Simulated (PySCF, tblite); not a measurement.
# C8H12P+: infrared bands, NMR shifts, electronic excitations and core binding energies in gas and solvents

Aim: compute the infrared bands, NMR shifts, electronic excitations and core binding energies of C8H12P+ (`C#CC[PH2+]C1=CCCC1`), and see what a dielectric continuum does where one was used.

Computed with tblite 0.8.0 and PySCF 2.14.0, with density-fitted response routines of our own, on a single molecule, in the gas phase or a continuum. Atoms count from 0, in the outputs and in this text.

**1. The molecule as given**

21 atoms, charge 1, multiplicity 1; geometry from: force field or distance geometry start.

Bonds of the start (Å): C0–C1 1.22, C1–C2 1.45, C2–P3 1.83, P3–C4 1.80, C4–C5 1.34, C5–C6 1.50, C6–C7 1.52, C7–C8 1.54, C8–C4 1.50, C0–H9 1.05, C2–H10 1.10, C2–H11 1.11, P3–H12 1.39, P3–H13 1.40, C5–H14 1.09, C6–H15 1.09, C6–H16 1.10, C7–H17 1.09, C7–H18 1.09, C8–H19 1.09, C8–H20 1.11.

**2. Geometry optimisation with GFN2-xTB**

What the job is given:

```
{"job": {"kind": "relax", "xc": "GFN2-xTB", "basis": "xTB"}, "charge": 1, "multiplicity": 1}
C      4.765900     0.522000    -0.463200
C      3.640800     0.128700    -0.197600
C      2.306500    -0.342300     0.136900
P      1.031100     0.872900    -0.372800
C     -0.560000     0.177200     0.090000
C     -1.147000     0.151900     1.290600
C     -2.476600    -0.528800     1.162100
C     -2.806500    -0.136700    -0.272500
C     -1.454500    -0.482500    -0.916000
H      5.717600     0.887900    -0.707200
H      2.149700    -0.522700     1.207200
H      2.079100    -1.257000    -0.457200
H      1.020900     1.037200    -1.750800
H      1.252300     2.115000     0.225300
H     -0.700500     0.573400     2.193800
H     -2.317300    -1.611500     1.197400
H     -3.209000    -0.148500     1.887100
H     -2.896300     0.948500    -0.322200
H     -3.639900    -0.708000    -0.690600
H     -1.371000    -0.070800    -1.919400
H     -1.394200    -1.588900    -0.857400
```

Run with:

```
$ OMP_NUM_THREADS=1 python probes_run.py task.json out
```

The driver reads the jobs from task.json and runs them one after another.

Log:

```text
step      E/eV     max force
  0    -686.64409    2.644
  1    -686.57441    7.139
  2    -686.77033    0.648
  3    -686.80736    0.537
  4    -686.87038    0.581
  5    -686.88554    0.330
  6    -686.90208    0.429
  7    -686.91836    0.557
  8    -686.93106    0.334
  9    -686.94114    0.277
 10    -686.95476    0.358
 11    -686.97404    0.623
 12    -686.99835    0.626
 13    -687.02177    0.342
 14    -687.03912    0.340
 15    -687.05273    0.340
 16    -687.06716    0.422
 17    -687.08043    0.288
 18    -687.09036    0.240
 19    -687.09722    0.214
 20    -687.10236    0.181
 21    -687.10639    0.123
 22    -687.10924    0.096
 23    -687.11144    0.110
 24    -687.11371    0.112
 25    -687.11636    0.120
 26    -687.11887    0.107
 27    -687.12081    0.087
 28    -687.12232    0.094
 29    -687.12365    0.087
 30    -687.12474    0.086
 31    -687.12547    0.072
 32    -687.12603    0.058
 33    -687.12655    0.054
 34    -687.12720    0.051
 35    -687.12761    0.045
 36    -687.12809    0.049
 37    -687.12857    0.051
 38    -687.12907    0.053
 39    -687.12947    0.043
 40    -687.12982    0.037
 41    -687.13020    0.041
 42    -687.13073    0.066
 43    -687.13135    0.065
 44    -687.13189    0.053
 45    -687.13225    0.049
 46    -687.13252    0.040
 47    -687.13281    0.039
 48    -687.13308    0.032
 49    -687.13325    0.025
 50    -687.13334    0.020
 51    -687.13341    0.021
 52    -687.13350    0.020
 53    -687.13360    0.021
 54    -687.13368    0.019
 55    -687.13377    0.027
 56    -687.13387    0.029
 57    -687.13400    0.024
 58    -687.13413    0.024
 59    -687.13425    0.024
 60    -687.13437    0.031
 61    -687.13454    0.035
 62    -687.13475    0.033
 63    -687.13494    0.037
 64    -687.13510    0.027
 65    -687.13525    0.037
 66    -687.13546    0.041
 67    -687.13569    0.037
 68    -687.13590    0.030
 69    -687.13608    0.031
 70    -687.13630    0.038
 71    -687.13666    0.046
 72    -687.13723    0.066
 73    -687.13799    0.069
 74    -687.13886    0.077
 75    -687.13991    0.069
 76    -687.14121    0.086
 77    -687.14268    0.087
 78    -687.14397    0.077
 79    -687.14425    0.121
 80    -687.14589    0.086
 81    -687.14679    0.076
 82    -687.14811    0.091
 83    -687.14929    0.091
 84    -687.15132    0.113
 85    -687.15396    0.112
 86    -687.15690    0.149
 87    -687.15789    0.218
 88    -687.15862    0.165
 89    -687.15957    0.199
 90    -687.16289    0.072
 91    -687.16459    0.060
 92    -687.16656    0.116
 93    -687.16829    0.067
 94    -687.16916    0.059
 95    -687.16957    0.055
 96    -687.17022    0.050
 97    -687.17097    0.052
 98    -687.17133    0.042
 99    -687.17155    0.031
100    -687.17169    0.026
101    -687.17185    0.038
102    -687.17206    0.055
103    -687.17233    0.036
104    -687.17258    0.108
105    -687.17280    0.093
106    -687.17301    0.034
107    -687.17324    0.036
108    -687.17339    0.036
109    -687.17368    0.037
110    -687.17399    0.036
111    -687.17430    0.042
112    -687.17457    0.048
113    -687.17482    0.031
114    -687.17505    0.027
115    -687.17523    0.031
116    -687.17534    0.019
117    -687.17541    0.018
118    -687.17546    0.015
119    -687.17551    0.021
120    -687.17556    0.014
121    -687.17560    0.016
122    -687.17565    0.017
123    -687.17570    0.018
124    -687.17576    0.021
125    -687.17582    0.020
126    -687.17589    0.018
127    -687.17600    0.021
128    -687.17613    0.023
129    -687.17627    0.030
130    -687.17642    0.030
131    -687.17655    0.025
132    -687.17667    0.024
133    -687.17676    0.021
134    -687.17684    0.021
135    -687.17691    0.018
136    -687.17696    0.015
137    -687.17701    0.016
138    -687.17707    0.016
139    -687.17713    0.020
140    -687.17722    0.024
141    -687.17734    0.025
142    -687.17746    0.023
143    -687.17756    0.019
144    -687.17766    0.020
145    -687.17775    0.018
146    -687.17782    0.015
147    -687.17786    0.009
```

The steps of the relaxation: (not every step is listed) (the energy doesn't fall at every step)

| step | energy from step 0 (eV) | largest force (eV/Å) |
| --- | --- | --- |
| 0 | 0.0000 | 2.6437 |
| 1 | 0.0697 | 7.1393 |
| 2 | -0.1262 | 0.6479 |
| 3 | -0.1633 | 0.5367 |
| 4 | -0.2263 | 0.5812 |
| 5 | -0.2414 | 0.3296 |
| 6 | -0.2580 | 0.4288 |
| 7 | -0.2743 | 0.5574 |
| 8 | -0.2870 | 0.3336 |
| 21 | -0.4623 | 0.1235 |
| 34 | -0.4831 | 0.0513 |
| 47 | -0.4887 | 0.0388 |
| 60 | -0.4903 | 0.0313 |
| 73 | -0.4939 | 0.0691 |
| 86 | -0.5128 | 0.1492 |
| 99 | -0.5275 | 0.0307 |
| 112 | -0.5305 | 0.0475 |
| 125 | -0.5317 | 0.0198 |
| 138 | -0.5330 | 0.0158 |
| 142 | -0.5334 | 0.0232 |
| 143 | -0.5335 | 0.0189 |
| 144 | -0.5336 | 0.0202 |
| 145 | -0.5337 | 0.0181 |
| 146 | -0.5337 | 0.0149 |
| 147 | -0.5338 | 0.0094 |

Distances of close pairs at the start and the end, largest changes first:

| bond | before (Å) | after (Å) | change (Å) |
| --- | --- | --- | --- |
| C0–C1 | 1.221 | 1.197 | -0.024 |
| P3–C4 | 1.797 | 1.774 | -0.023 |
| P3–H13 | 1.396 | 1.375 | -0.021 |
| C6–C7 | 1.523 | 1.540 | +0.017 |
| C2–H11 | 1.114 | 1.097 | -0.017 |
| C8–H20 | 1.110 | 1.093 | -0.016 |
| C5–H14 | 1.092 | 1.077 | -0.015 |
| C5–C6 | 1.499 | 1.485 | -0.014 |

The next job starts from the end point, and lists it.

**3. Vibrational analysis with GFN2-xTB**

What the job is given:

```
{"job": {"kind": "ir", "xc": "GFN2-xTB", "basis": "xTB"}, "charge": 1, "multiplicity": 1}
C      4.706914     0.557505    -0.617955
C      3.621350     0.075661    -0.471426
C      2.305440    -0.511132    -0.295341
P      1.099358     0.821451     0.002390
C     -0.569753     0.268649     0.241739
C     -1.319697     0.473678     1.330433
C     -2.663583    -0.141584     1.182271
C     -2.744773    -0.520899    -0.308318
C     -1.290252    -0.542827    -0.809528
H      5.671510     0.952117    -0.750628
H      2.300563    -1.197777     0.560231
H      2.012650    -1.067459    -1.194810
H      1.185306     1.682661    -1.072350
H      1.519003     1.564074     1.081431
H     -1.019733     0.997597     2.222810
H     -2.732163    -1.018648     1.832328
H     -3.457576     0.540840     1.484821
H     -3.309551     0.238623    -0.847399
H     -3.238024    -1.477045    -0.459625
H     -1.189792    -0.116256    -1.808620
H     -0.896117    -1.562286    -0.838818
```

Log:

```text
mode    cm-1     km/mol
  1      40.3      1.64
  2      51.8      0.43
  3      62.6      0.87
  4     111.1      0.09
  5     142.7      0.28
  6     199.0      2.87
  7     248.8      7.24
  8     298.2      4.24
  9     348.0      3.80
 10     388.7      6.58
 11     473.5     22.99
 12     508.2      0.90
 13     635.6      9.59
 14     665.6     42.83
 15     671.2     40.15
 16     707.3      0.29
 17     769.9     15.54
 18     784.7     10.46
 19     805.5     23.59
 20     831.8     21.54
 21     868.4     56.09
 22     877.8     22.35
 23     897.1     10.71
 24     966.3     11.66
 25     979.0     22.92
 26    1003.8     27.92
 27    1011.8     21.11
 28    1034.9      8.66
 29    1067.1      0.06
 30    1083.8      4.24
 31    1098.4      5.69
 32    1106.7     12.61
 33    1171.5      1.29
 34    1177.7     21.75
 35    1183.8      7.46
 36    1206.4      5.00
 37    1271.6      1.05
 38    1283.2     11.92
 39    1317.2      1.17
 40    1357.3     12.79
 41    1432.8     35.89
 42    1457.6      4.59
 43    1483.2      9.29
 44    1617.4     86.48
 45    2281.7      1.21
 46    2395.2     52.48
 47    2444.1     58.58
 48    2904.6      1.42
 49    2914.1      8.45
 50    2950.5     10.91
 51    2951.1      1.39
 52    2985.7      8.78
 53    3005.5      3.01
 54    3017.3     15.39
 55    3047.3      8.46
 56    3107.1      4.64
 57    3383.2     64.09
```

The strongest bands and the atoms that carry them (share of the mass-weighted mode):

| cm⁻¹ | km/mol | atoms |
| --- | --- | --- |
| 666 | 42.8 | H9 65 %, C0 11 % |
| 671 | 40.1 | H9 75 %, C0 12 % |
| 868 | 56.1 | H13 24 %, P3 11 % |
| 1433 | 35.9 | H16 44 %, H15 42 % |
| 1617 | 86.5 | C4 49 %, C5 45 % |
| 2395 | 52.5 | H12 89 % |
| 2444 | 58.6 | H13 88 % |
| 3383 | 64.1 | H9 86 %, C0 13 % |

**4. Optimising the geometry at PBE0-D3(BJ)/def2-SVP**

What the job is given:

```
{"job": {"xc": "PBE0", "basis": "def2-SVP", "d3": "d3bj", "grid": 1, "shake": 0.01, "kind": "geom"}, "charge": 1, "multiplicity": 1}
C      4.727320     0.531950    -0.613770
C      3.615670     0.071130    -0.473580
C      2.285240    -0.513450    -0.303990
P      1.132590     0.823710    -0.001140
C     -0.572570     0.261970     0.231190
C     -1.323610     0.478500     1.328050
C     -2.654010    -0.143580     1.182510
C     -2.729310    -0.515450    -0.313370
C     -1.292080    -0.537420    -0.790180
H      5.668810     0.949680    -0.740600
H      2.291700    -1.200690     0.569060
H      2.018450    -1.066540    -1.188110
H      1.157020     1.692870    -1.081950
H      1.502320     1.566840     1.088440
H     -1.024180     0.986830     2.223070
H     -2.732690    -1.004590     1.839800
H     -3.455640     0.551960     1.482770
H     -3.318810     0.244460    -0.841570
H     -3.240170    -1.484870    -0.457330
H     -1.214730    -0.109350    -1.803710
H     -0.912510    -1.561670    -0.848460
```

Log:

```text
step   0  E = -652.26275314  max force = 0.041709
step   1  E = -652.26941331  max force = 0.027645
step   2  E = -652.27036290  max force = 0.007877
step   3  E = -652.27068229  max force = 0.005973
step   4  E = -652.27083933  max force = 0.001586
step   5  E = -652.27086021  max force = 0.000657
step   6  E = -652.27087049  max force = 0.000587
step   7  E = -652.27087222  max force = 0.000172
optimisation converged
```

Wall time 2.3 min (1 thread of Arm Neoverse V2, shared host); peak memory 0.88 GiB.

Relaxation path:

| step | energy from step 0 (eV) | largest force component (eV/Å) |
| --- | --- | --- |
| 0 | 0.0000 | 2.1448 |
| 1 | -0.1812 | 1.4216 |
| 2 | -0.2071 | 0.4051 |
| 3 | -0.2158 | 0.3071 |
| 4 | -0.2200 | 0.0816 |
| 5 | -0.2206 | 0.0338 |
| 6 | -0.2209 | 0.0302 |
| 7 | -0.2209 | 0.0088 |

Close pairs (by a distance rule), those that changed most:

| bond | before (Å) | after (Å) | change (Å) |
| --- | --- | --- | --- |
| P3–C4 | 1.810 | 1.763 | -0.047 |
| C0–H9 | 1.038 | 1.078 | +0.040 |
| P3–H13 | 1.370 | 1.409 | +0.040 |
| C2–P3 | 1.791 | 1.826 | +0.035 |
| C4–C8 | 1.483 | 1.514 | +0.031 |
| C2–H11 | 1.076 | 1.105 | +0.028 |
| C7–C8 | 1.514 | 1.542 | +0.027 |
| P3–H12 | 1.387 | 1.412 | +0.025 |

The end geometry stands in the next job.

| at the end point | value |
| --- | --- |
| point group (found at 0.08 Å tolerance) | C1 |
| rotational constants (GHz, main isotopes) | 4.799, 0.585, 0.555 |

**5. Shielding tensors: PBE0/pcSseg-1**

What the job is given:

```
{"job": {"kind": "nmr", "xc": "PBE0", "basis": "pcSseg-1"}, "charge": 1, "multiplicity": 1}
C      4.593714     0.939635    -1.097685
C      3.572800     0.306925    -0.957450
C      2.319599    -0.399200    -0.784227
P      0.982585     0.814767    -0.511183
C     -0.624158     0.115918    -0.313057
C     -1.346155     0.227100     0.819851
C     -2.639722    -0.507665     0.699073
C     -2.752694    -0.811075    -0.804693
C     -1.317170    -0.728763    -1.360724
H      5.515924     1.482233    -1.225099
H      2.329702    -1.080105     0.084563
H      2.048251    -0.996990    -1.672478
H      1.036482     1.703099    -1.607996
H      1.318412     1.584111     0.620770
H     -1.034172     0.754370     1.726682
H     -2.582520    -1.422542     1.319214
H     -3.486499     0.071061     1.099951
H     -3.372057    -0.039919    -1.286291
H     -3.224207    -1.780613    -1.011302
H     -1.278036    -0.290861    -2.370687
H     -0.839158    -1.722761    -1.424532
```

Level: GIAO PBE0/pcSseg-1 NMR shielding, non-relativistic, gas phase.

Log:

```text
coarse grid: 17752 points
cycle   1  E = -652.3964377892  dE =  1.466e+00  |g| = 4.924e-01  |ddm| = 4.287e+00
cycle   2  E = -652.3558894090  dE =  4.055e-02  |g| = 6.296e-01  |ddm| = 1.434e+00
cycle   3  E = -652.4586403933  dE = -1.028e-01  |g| = 1.661e-01  |ddm| = 8.307e-01
cycle   4  E = -652.4646841846  dE = -6.044e-03  |g| = 6.430e-02  |ddm| = 1.586e-01
cycle   5  E = -652.4656208733  dE = -9.367e-04  |g| = 1.744e-02  |ddm| = 5.125e-02
cycle   6  E = -652.4656876698  dE = -6.680e-05  |g| = 6.270e-03  |ddm| = 2.019e-02
cycle   7  E = -652.4656968842  dE = -9.214e-06  |g| = 1.910e-03  |ddm| = 6.619e-03
final grid: 166056 points
cycle   8  E = -652.5228870066  dE = -3.767e-05  |g| = 9.408e-03  |ddm| = 4.514e-02
cycle   9  E = -652.5228721248  dE =  1.488e-05  |g| = 1.227e-02  |ddm| = 2.028e-02
cycle  10  E = -652.5229099800  dE = -3.786e-05  |g| = 1.187e-03  |ddm| = 1.186e-02
cycle  11  E = -652.5229102897  dE = -3.096e-07  |g| = 4.362e-04  |ddm| = 1.367e-03
cycle  12  E = -652.5229103341  dE = -4.438e-08  |g| = 1.302e-04  |ddm| = 4.547e-04
cycle  13  E = -652.5229103376  dE = -3.500e-09  |g| = 5.933e-05  |ddm| = 1.408e-04
cycle  14  E = -652.5229103383  dE = -7.958e-10  |g| = 1.936e-05  |ddm| = 5.756e-05
converged SCF energy = -652.5229103383

GIAO shielding tensors (ppm)
atom      isotropic    diamagn.    paramagn.     s11        s22        s33       span
  0 C       93.368     255.835    -162.468     13.488     18.432    248.183    234.695
  1 C      117.947     256.938    -138.991     27.081     31.256    295.505    268.424
  2 C      171.620     256.543     -84.923    154.139    169.478    191.242     37.103
  3 P      361.444     970.307    -608.862    312.394    340.116    431.823    119.429
  4 C       69.277     270.627    -201.350    -27.309     93.661    141.479    168.788
  5 C        2.505     254.351    -251.846   -114.693     -7.657    129.865    244.558
  6 C      143.383     251.302    -107.919    124.041    139.829    166.280     42.239
  7 C      157.543     248.192     -90.649    126.136    171.098    175.394     49.257
  8 C      148.019     245.678     -97.660    124.806    147.201    172.049     47.243
  9 H       28.236      30.810      -2.573     23.145     23.203     38.361     15.217
 10 H       28.143      29.211      -1.068     22.630     27.792     34.007     11.376
 11 H       27.816      27.758       0.058     21.772     28.074     33.602     11.830
 12 H       24.980      28.783      -3.803     20.933     23.777     30.230      9.297
 13 H       24.914      29.670      -4.757     20.687     24.155     29.900      9.213
 14 H       23.630      32.625      -8.995     20.988     22.915     26.986      5.998
 15 H       28.296      28.789      -0.492     24.325     25.914     34.650     10.325
 16 H       28.174      27.748       0.426     23.666     26.054     34.802     11.136
 17 H       28.921      28.406       0.515     23.499     27.353     35.910     12.411
 18 H       28.696      27.164       1.532     23.902     26.497     35.688     11.786
 19 H       28.634      29.491      -0.857     23.632     28.254     34.015     10.383
 20 H       28.625      30.166      -1.541     23.223     28.669     33.984     10.760
```

Run time: 38 s. Hardware: 1 thread of Arm Neoverse V2, shared host; peak memory 1.1 GiB.

The references, computed at this level on geometries of the same kind, shield at (ppm): ¹H TMS 31.27, ¹³C TMS 184.4, ³¹P H3PO4 310.1. Their shielding less the atom's gives the shift. The references are single molecules in the gas phase, so shifts against H2O, NH3, PH3, H3PO4 or CFCl3 are not on the usual liquid scales and can be off by tens of ppm. Atoms listed in one row are averaged.

| atoms | environment | σ (ppm) | δ (ppm) |
| --- | --- | --- | --- |
| C5 | alkene CH | 2.5 | 181.9 |
| C4 | fully substituted alkene carbon | 69.3 | 115.1 |
| C0 | terminal alkyne carbon | 93.4 | 91.0 |
| C1 | alkyne carbon | 117.9 | 66.5 |
| C6 | allylic sp3 CH2 | 143.4 | 41.0 |
| C8 | allylic sp3 CH2 | 148.0 | 36.4 |
| C7 | sp3 CH2 in a ring | 157.5 | 26.9 |
| C2 | propargylic sp3 CH2 bonded to P | 171.6 | 12.8 |
| H14 | hydrogen on an alkene CH | 23.63 | 7.64 |
| H12, H13 | hydrogen on a phosphorus bonded to 2 C | 24.95 | 6.32 |
| H10, H11 | hydrogen on a propargylic sp3 CH2 bonded to P | 27.98 | 3.29 |
| H15, H16 | hydrogen on an allylic sp3 CH2 | 28.24 | 3.03 |
| H9 | hydrogen on a terminal alkyne carbon | 28.24 | 3.03 |
| H19, H20 | hydrogen on an allylic sp3 CH2 | 28.63 | 2.64 |
| H17, H18 | hydrogen on an sp3 CH2 in a ring | 28.81 | 2.46 |
| P3 | phosphorus bonded to 2 C, 2 H | 361.4 | -51.3 |

The run also stored atomic charges by several schemes (e):

| atoms | Mulliken | IAO | Hirshfeld | ESP fit |
| --- | --- | --- | --- | --- |
| C0 | -0.25 | -0.15 | -0.05 | -0.38 |
| C1 | 0.10 | -0.08 | -0.05 | -0.01 |
| C2 | -0.37 | -0.46 | -0.06 | -0.06 |
| P3 | 0.61 | 0.93 | 0.46 | 0.22 |
| C4 | -0.55 | -0.29 | -0.06 | -0.12 |
| C5 | -0.02 | -0.06 | 0.02 | -0.10 |
| C6 | -0.19 | -0.27 | -0.05 | -0.02 |
| C7 | -0.23 | -0.25 | -0.05 | -0.21 |
| C8 | -0.13 | -0.26 | -0.06 | 0.02 |

Mayer bond orders: C0–C1 2.51, C1–C2 1.09, C2–P3 0.97, P3–C4 1.00, C4–C5 1.75, C5–C6 1.04, C6–C7 1.03, C7–C8 1.02, C8–C4 0.96.

Ring of atoms C4, C5, C6, C7, C8: NICS(0) -2.1, NICS(1) -3.0, NICS(1)zz -2.4 ppm (means of both faces). The ring holds saturated atoms, so no π current runs round it: these values come from its σ bonds, any local π bonds and neighbouring rings, and say nothing of aromaticity.

[end of part 1 of 3]
